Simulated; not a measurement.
# Co3Re: one candidate structure, part 3 of 3

Aim: relax Co3Re from this start, Cu3Au (L1_2) type (Pm-3m, No. 221), and see where it ends.

DFT PBE, scalar-relativistic, plane waves, PAW.

### Step 4. Full relaxation

The input, input.yaml:

```yaml
crystal:
  lattice:
    - [3.5750733434, 0.0, 0.0]
    - [0.0, 3.5750733434, 0.0]
    - [0.0, 0.0, 3.5750733434]
  atoms:
    - { symbol: Co, position: [0.0, 0.5, 0.5], spin: 0.4 }
    - { symbol: Co, position: [0.5, 0.0, 0.5], spin: 0.4 }
    - { symbol: Co, position: [0.5, 0.5, 0.0], spin: 0.4 }
    - { symbol: Re, position: [0.0, 0.0, 0.0] }
basis:
  ecutwfc: 420
kpoints:
  mp_grid: { grid: [14, 14, 14] }
hamiltonian:
  xc: pbe
scf:
  occupations: { method: gaussian, width: 0.1 }
output:
  forces: true
  stress: true
  eigenvalues: true
  populations: true
magnetization:
  spin_polarized: true
relax:
  adjacent_minimum: "off"
  f_tol: 0.01
  max_steps: 80
  cell: { stress_tol: 0.05 }
```

Command:

```bash
dft run input.yaml --threads 1 --pin off --max-ram 2560MiB --backend cpu --events-out ev --progress --plain --runs-dir out
```

What it wrote:

```text
Warning: RAYON_NUM_THREADS=1 ignored (pool sized by the plan → 1); use --threads N
Engine: dft, aarch64-unknown-linux-gnu
Pseudopotentials: kind: paw
Pseudopotential: Co, paw, valence charge 17, recommended cutoff 420 eV (normal), Co.paw
Pseudopotential: Re, paw, valence charge 15, recommended cutoff 420 eV (normal), Re.paw
Functional definition: PBE
  parameter kappa = 0.804
  parameter beta = 0.06672455060314922
  exchange = pbe_x(kappa = kappa, mu = beta*pi^2/3)
  correlation = pbe_c(beta = beta)
Crystal: 4 atoms, lattice volume = 45.694 Å³
Basis set: ecut = 420 eV, 895 PW (Γ), exchange–correlation on 48×48×48 points (8 copies of the dense FFT grid, shifted against one another)
Bands: 41, of which v1, the nominal top of the filled ones, is band 33 counted from 1 (32 counted from 0)
Symmetry: 48 space group operations
Space group: Pm-3m (ITA 221), of the structure as read, at distance tolerance 3.6e-5 Å
Magnetic group: BNS 221.92 (UNI 1594), of the structure as read, at distance tolerance 3.6e-5 Å
k-points: 120 of 2744
Non-local potential: Co, projectors of the file, l = 0: 3, l = 1: 2, l = 2: 3, l = 3: 1
Non-local potential: Re, projectors of the file, l = 0: 3, l = 1: 2, l = 2: 2, l = 3: 1
PAW form: soft (Blöchl's): semilocal exchange-correlation on the pseudo side does not see the compensation charge
PAW one-centre angular grid: Co, 590 points (default); XC on 64 Gauss nodes
PAW one-centre angular grid: Re, 590 points (default); XC on 64 Gauss nodes
Initial density: superposition of atomic densities (chi_scale 0.1, normalization cell)
Starting moments: Σ|m| = 1.2 μB on 3 of 4 sites
Initial wavefunctions: pseudopotential atomic-orbital guess
Functional: x = pbe(κ = 0.804, μ = 0.2195149727645171), c = pbe(β = 0.06672455060314922)
SCF iter   1: F=—  HF=-26245.042322 eV  |F-HF|=—  |Δ(HF+E_count)|=         —  Δρ=6.62e-2 (↑6.03e-2 ↓6.62e-2)  dr2=4.22e0  dr2_m=1.08e-2  M=1.066 μB ∫|m|=1.129 μB  β_m=0.30  ethr=3.10e-3  ⟨swp⟩=5.3  Hψ=30645  notcnv=0
Mixer restart at iter 1: flushing history
preconditioner: auto → Kerker (q_TF=auto, 2.901 Å⁻¹)  [metal: Δε(μ)=0.001 eV  Ē_g=5.908 eV  σ=0.100 eV  W_gap=0.01  n_scr=18 (ndim 8)  ℏωp=32.0 eV  f_vac=0.000  D(μ)=5.98/eV (n_scr^D=80)]
spin=Collinear: Kerker preconditioning applied to the charge; magnetization (m = ρ↑ − ρ↓) channel mixes plain (no charge-response kernel on spin).
SCF iter   2: F=—  HF=-26243.346422 eV  |F-HF|=—  |Δ(HF+E_count)|=    1.70e0  Δρ=2.65e-2 (↑2.41e-2 ↓2.65e-2)  dr2=1.56e0  dr2_m=9.90e-3  M=1.026 μB ∫|m|=1.123 μB  β_m=0.32  ethr=3.10e-3  ⟨swp⟩=2.0  Hψ=16429  notcnv=0  defer=277
SCF iter   3: F=—  HF=-26244.482656 eV  |F-HF|=—  |Δ(HF+E_count)|=    1.14e0  Δρ=2.11e-2 (↑1.98e-2 ↓2.11e-2)  dr2=1.14e0  dr2_m=5.61e-3  M=1.014 μB ∫|m|=1.118 μB  β_m=0.66  ethr=2.37e-3  ⟨swp⟩=2.2  Hψ=11328  notcnv=0  defer=281
SCF iter   4: F=—  HF=-26246.193708 eV  |F-HF|=—  |Δ(HF+E_count)|=    1.71e0  Δρ=1.66e-2 (↑1.52e-2 ↓1.66e-2)  dr2=4.62e-1  dr2_m=7.77e-4  M=0.993 μB ∫|m|=1.123 μB  β_m=0.72  ethr=1.73e-3  ⟨swp⟩=2.5  Hψ=16795  notcnv=0  defer=274
SCF iter   5: F=—  HF=-26246.209842 eV  |F-HF|=—  |Δ(HF+E_count)|=   1.61e-2  Δρ=2.76e-3 (↑1.91e-3 ↓2.76e-3)  dr2=3.58e-3  dr2_m=4.20e-4  M=1.031 μB ∫|m|=1.155 μB  β_m=0.86  ethr=7.00e-4  ⟨swp⟩=2.1  Hψ=13644  notcnv=0  defer=264
SCF iter   6: F=—  HF=-26246.209775 eV  |F-HF|=—  |Δ(HF+E_count)|=         —  Δρ=4.45e-3 (↑1.74e-3 ↓4.45e-3)  dr2=5.73e-3  dr2_m=3.21e-3  M=1.117 μB ∫|m|=1.243 μB  β_m=0.86  ethr=5.42e-6  ⟨swp⟩=2.0  Hψ=16378  notcnv=0  defer=264
Mixer restart at iter 6: flushing history
SCF iter   7: F=—  HF=-26246.211433 eV  |F-HF|=—  |Δ(HF+E_count)|=   1.66e-3  Δρ=2.76e-3 (↑2.76e-3 ↓1.77e-3)  dr2=5.48e-3  dr2_m=1.75e-4  M=1.123 μB ∫|m|=1.253 μB  β_m=0.77  ethr=5.42e-6  ⟨swp⟩=2.0  Hψ=19109  notcnv=0  defer=264
SCF iter   8: F=—  HF=-26246.210886 eV  |F-HF|=—  |Δ(HF+E_count)|=   5.47e-4  Δρ=2.83e-3 (↑7.64e-4 ↓2.83e-3)  dr2=3.03e-3  dr2_m=7.76e-4  M=1.149 μB ∫|m|=1.279 μB  β_m=0.74  ethr=5.42e-6  ⟨swp⟩=2.0  Hψ=19096  notcnv=0  defer=264
SCF iter   9: F=—  HF=-26246.210588 eV  |F-HF|=—  |Δ(HF+E_count)|=   2.98e-4  Δρ=7.07e-4 (↑6.55e-4 ↓7.07e-4)  dr2=3.76e-5  dr2_m=1.88e-4  M=1.160 μB ∫|m|=1.293 μB  β_m=0.86  ethr=4.59e-6  ⟨swp⟩=2.0  Hψ=12573  notcnv=0  defer=264
SCF iter  10: F=—  HF=-26246.210609 eV  |F-HF|=—  |Δ(HF+E_count)|=   2.11e-5  Δρ=2.35e-4 (↑2.35e-4 ↓1.92e-4)  dr2=1.63e-6  dr2_m=1.89e-5  M=1.176 μB ∫|m|=1.311 μB  β_m=0.85  ethr=5.69e-8  ⟨swp⟩=2.1  Hψ=15907  notcnv=0  defer=264
SCF iter  11: F=—  HF=-26246.210612 eV  |F-HF|=—  |Δ(HF+E_count)|=   3.21e-6  Δρ=8.56e-5 (↑3.91e-5 ↓8.56e-5)  dr2=2.82e-6  dr2_m=1.07e-6  M=1.182 μB ∫|m|=1.318 μB  β_m=0.93  ethr=2.47e-9  ⟨swp⟩=2.3  Hψ=17908  notcnv=0  defer=264
SCF iter  12: F=—  HF=-26246.210613 eV  |F-HF|=—  |Δ(HF+E_count)|=   2.07e-7  Δρ=2.03e-5 (↑2.03e-5 ↓1.49e-5)  dr2=1.15e-7  dr2_m=1.02e-7  M=1.184 μB ∫|m|=1.319 μB  β_m=0.96  ethr=2.47e-9  ⟨swp⟩=2.0  Hψ=13651  notcnv=0  defer=264
SCF iter  13: F=—  HF=-26246.210613 eV  |F-HF|=—  |Δ(HF+E_count)|=   1.27e-7  Δρ=5.46e-6 (↑3.16e-6 ↓5.46e-6)  dr2=2.26e-8  dr2_m=2.29e-9  M=1.185 μB ∫|m|=1.320 μB  β_m=0.98  ethr=1.75e-10  ⟨swp⟩=2.0  Hψ=14432  notcnv=0  defer=264
SCF iter  14: F=-26246.210613 eV  HF=-26246.210613 eV  |F-HF|=1.65e-8  |Δ(HF+E_count)|=   4.01e-9  Δρ=3.47e-6 (↑3.17e-6 ↓3.47e-6)  dr2=1.87e-8  dr2_m=3.73e-10  M=1.185 μB ∫|m|=1.321 μB  ethr=3.43e-11  ⟨swp⟩=7.4  Hψ=33730  notcnv=0
SCF 1 converged in 14 iterations: F = -26246.210613 eV  dr2 = 1.87e-8
relax step   1: F+E_penalty+E_count = -26246.21061266 eV  Δ(F+E_penalty+E_count) = +0.000e0 eV  max|allowed force component| = 4.139e-28 eV/Å  Δτ_max = 0.0000 Å  P = +0.497 GPa  Ω = 45.694 Å³  (14 SCF iters, dr2 threshold 1.00e-7 eV, accepted)
[... 19 lines left out ...]
relax step   2: F+E_penalty+E_count = -26246.21066085 eV  Δ(F+E_penalty+E_count) = -4.819e-5 eV  max|allowed force component| = 7.409e-29 eV/Å  Δτ_max = 0.0000 Å  P = +0.062 GPa  Ω = 45.763 Å³  energy of the carried Pulay correction = -7.387e-5 eV  (12 SCF iters, dr2 threshold 4.00e-7 eV, accepted)
[... 13 lines left out ...]
relax step   3: F+E_penalty+E_count = -26246.21065230 eV  Δ(F+E_penalty+E_count) = +8.554e-6 eV  max|allowed force component| = 3.359e-29 eV/Å  Δτ_max = 0.0000 Å  P = +0.001 GPa  Ω = 45.774 Å³  energy of the carried Pulay correction = -8.450e-5 eV  (9 SCF iters, dr2 threshold 9.73e-9 eV, accepted)
[... 13 lines left out ...]
relax step   4: F+E_penalty+E_count = -26246.21072701 eV  Δ(F+E_penalty+E_count) = -7.472e-5 eV  max|allowed force component| = 3.044e-29 eV/Å  Δτ_max = 0.0000 Å  P = +0.004 GPa  Ω = 45.774 Å³  stress off target by 3.69e-3 GPa  SCF on the basis re-selected at this cell (its energy is not comparable with the rows above)  (10 SCF iters)
basis re-selected at this cell: Δ(F+E_penalty+E_count) = -7.472e-5 eV, ΔP = +0.003 GPa vs the last step (what re-selecting the basis moved, of the pressure what is left beyond the Pulay correction that the steps carried, after the strain that the cell walked since its last selection, with what the two solves' SCF thresholds leave and, on support functions, any second-order correction that the steps lacked; it is no measure of the basis error at this ecutwfc). This SCF's stress stands 3.69e-3 GPa from its target on what of the cell is left free (relax.cell.stress_tol is 5.00e-2 GPa) and its largest allowed force component is 3.04e-29 eV/Å (relax.f_tol is 1.00e-2 eV/Å): within both
SCF converged after 10 iterations
Magnetization: 1.1957 μB (33.5978 up, 32.4022 down)
Absolute magnetization: 1.3327 μB (∫|ρ↑−ρ↓|, with the PAW one-centre terms)
Spin contamination: 0.0230 ħ² per cell (⟨S²⟩ above its minimum at these occupations)
Per-site moments (μB) at R_I (Å): [(0.38050275168878983, 1.043391120557137), (0.38050275168879005, 1.043391120557137), (0.3805027516887894, 1.043391120557137), (0.10805804275819862, 1.043391120557137)]
Free energy (F): -26246.210727 eV
Harris-Foulkes:  -26246.210727 eV  (|F-HF|=3.64e-12)
Internal energy: -26246.182565 eV  (E = F + TS)
E sigma→0 (E₀):  -26246.196646 eV
Entropy (-TS):   -0.028162 eV (-7.040 meV/atom)
Fermi energy:    21.378617 eV
--- Per-component energies (eV) ---
  E_band       = -725.604830
  E_kinetic    = 1907.447373
  E_local      = -9313.792860  (includes V_loc(G=0)·N_el)
  E_nonlocal   = 1406.856714
  E_hartree    = 3901.455067
  E_xc         = -883.007938
  E_vxc        = -922.434069  (∫ρ·V_xc dr)
  E_paw        = -13202.180816  (= ΣΔE_a)
  E_vpaw       = -1606.592158  (= ΣTr[D̂ρ^β])
  E_aug_tail   = 0.000105  (compensation charges beyond the density's cutoff)
  E_ewald      = -10062.960210
  E_smearing   = -0.028162  (= −TS)
  E_closure    = 0.000000  (closes the sum)
  Σ components = -26246.210727   (vs F -26246.210727, Δ=0.00e0)
--- Forces (eV/Å), atoms counted from 1 ---
  atom   1  Co     0.00000000     0.00000000    -0.00000000
  atom   2  Co    -0.00000000     0.00000000     0.00000000
  atom   3  Co    -0.00000000    -0.00000000     0.00000000
  atom   4  Re     0.00000000    -0.00000000    -0.00000000
  max |Σ_I F_I| component: 2.66e-29 eV/Å
--- Stress (GPa, compression-positive) ---
        0.003689      -0.000000       0.000000
       -0.000000       0.003689      -0.000000
        0.000000      -0.000000       0.003689
  P = ⅓ Tr σ = 0.0037 GPa (0.037 kbar)
--- Band table (eV; the first three rows and the last of 240) ---
  k-point 0 ↑: bands = ["-74.0428", "-73.9979", "-73.9979", "-59.2323", "-37.3965", "-37.3965", "-37.3965", "-37.3169", "-37.3169", "-37.3169", "-37.1657", "-37.1657", "-37.1657", "-21.1051", "-21.1051", "-21.1051", "11.6266", "15.1296", "15.1296", "16.4132", "16.4132", "16.4132", "16.7565", "19.0874", "19.0874", "19.0874", "20.5666", "20.5666", "21.0387", "21.3042", "21.3042", "21.3042", "22.5446", "22.5446", "23.6081", "23.6081", "23.6081", "23.8021", "23.8021", "23.8021", "31.2585"]
[... 3 lines left out ...]
--- Relaxed structure (3 steps of the walk, 3 accepted, 1 SCFs on fresh bases) ---
  F+E_penalty+E_count = -26246.21072701 eV   max|allowed force component| = 3.044e-29 eV/Å   (the final SCF, on the basis selected at the relaxed cell)
  cell:  # Å, volume = 45.7735 Å³
    - [3.5771584813371247, -1.6049416203226965e-35, 1.6049416203226965e-35]
    - [-1.6049416203226965e-35, 3.5771584813371247, -1.2839532962581572e-34]
    - [1.6049416203226965e-35, -1.2839532962581572e-34, 3.5771584813371247]
  atoms:
    - { symbol: Co, position: [-1.4028922155586965e-35, 0.5, 0.5] }
    - { symbol: Co, position: [0.5, -4.208676647149168e-37, 0.5] }
    - { symbol: Co, position: [0.5, 0.5, -1.68347065866776e-36] }
    - { symbol: Re, position: [3.928098203686921e-36, 7.0144610778027655e-37, 5.6115688621442215e-37] }
--- Löwdin populations: 4 sites ---
  site symbol       q [e]    m [muB]
     0     Co     16.7512     0.3739
     1     Co     16.7512     0.3739
     2     Co     16.7512     0.3739
     3     Re     14.9425     0.1279
  spilling = 0.012179 (of n_electrons = 66.000000)
```

It took 2.7 min on 1 thread of Arm Neoverse V1, shared host; peak memory 0.6 GiB.

Relaxation path:

| step | E - E(step 1) (eV/cell) | largest force component (eV/Å) | pressure (GPa) | volume (Å³) |
| --- | --- | --- | --- | --- |
| 1 | 0.0000 | 0.0000 | 0.50 | 45.69 |
| 2 | 0.0000 | 0.0000 | 0.06 | 45.76 |
| 3 | 0.0000 | 0.0000 | 0.00 | 45.77 |
| 4 | -0.0001 | 0.0000 | 0.00 | 45.77 |

Step 1 is the start. Step 4 repeats the geometry before it on a plane-wave basis chosen anew for that cell, so its energy need not be comparable with the rows above.

|  | before | after | change |
| --- | --- | --- | --- |
| a (Å) | 3.575 | 3.577 | +0.1 % |
| b (Å) | 3.575 | 3.577 | +0.1 % |
| c (Å) | 3.575 | 3.577 | +0.1 % |
| volume (Å³/atom) | 11.42 | 11.44 | +0.2 % |
| shortest distance (Å) | 2.528 | 2.529 | +0.1 % |
| space group (0.01 Å) | Pm-3m | Pm-3m | same |

The run keeps the 48 symmetry operations of the start, so it could not have lowered the symmetry.

Per atom:

```
atom  moment in the atom's sphere (μB)  Löwdin electrons
 Co1                              0.38             16.75
 Co2                              0.38             16.75
 Co3                              0.38             16.75
 Re4                              0.11             14.94
```

The Löwdin counts miss 0.80 of the 66 electrons, which the atomic orbitals do not span, so they are no charges.

### Step 5. Results

What follows sums up all 3 parts. Changes of volume or cell count from the first structure of part 1.

Formation energies count from the elements, computed with the same settings in runs not shown here.

```
                          quantity                                                                      value
                              cell  a = 3.577 Å, b = 3.577 Å, c = 3.577 Å, α = 90.00°, β = 90.00°, γ = 90.00°
                       space group                                                            Pm-3m (No. 221)
                            volume                                                              11.44 Å³/atom
                   gap on the mesh                                                               none (metal)
formation energy from the elements                                                             +0.084 eV/atom
                    largest moment                                                                    0.38 μB
```

**Reading.** The space group stayed Pm-3m, and from the first guess the volume went from 10.86 to 11.44 Å³/atom. The formation energy of +0.08 eV/atom is positive, so the elements lie lower than this structure; another structure of the compound can lie lower. Spin-orbit coupling is left out for Re.
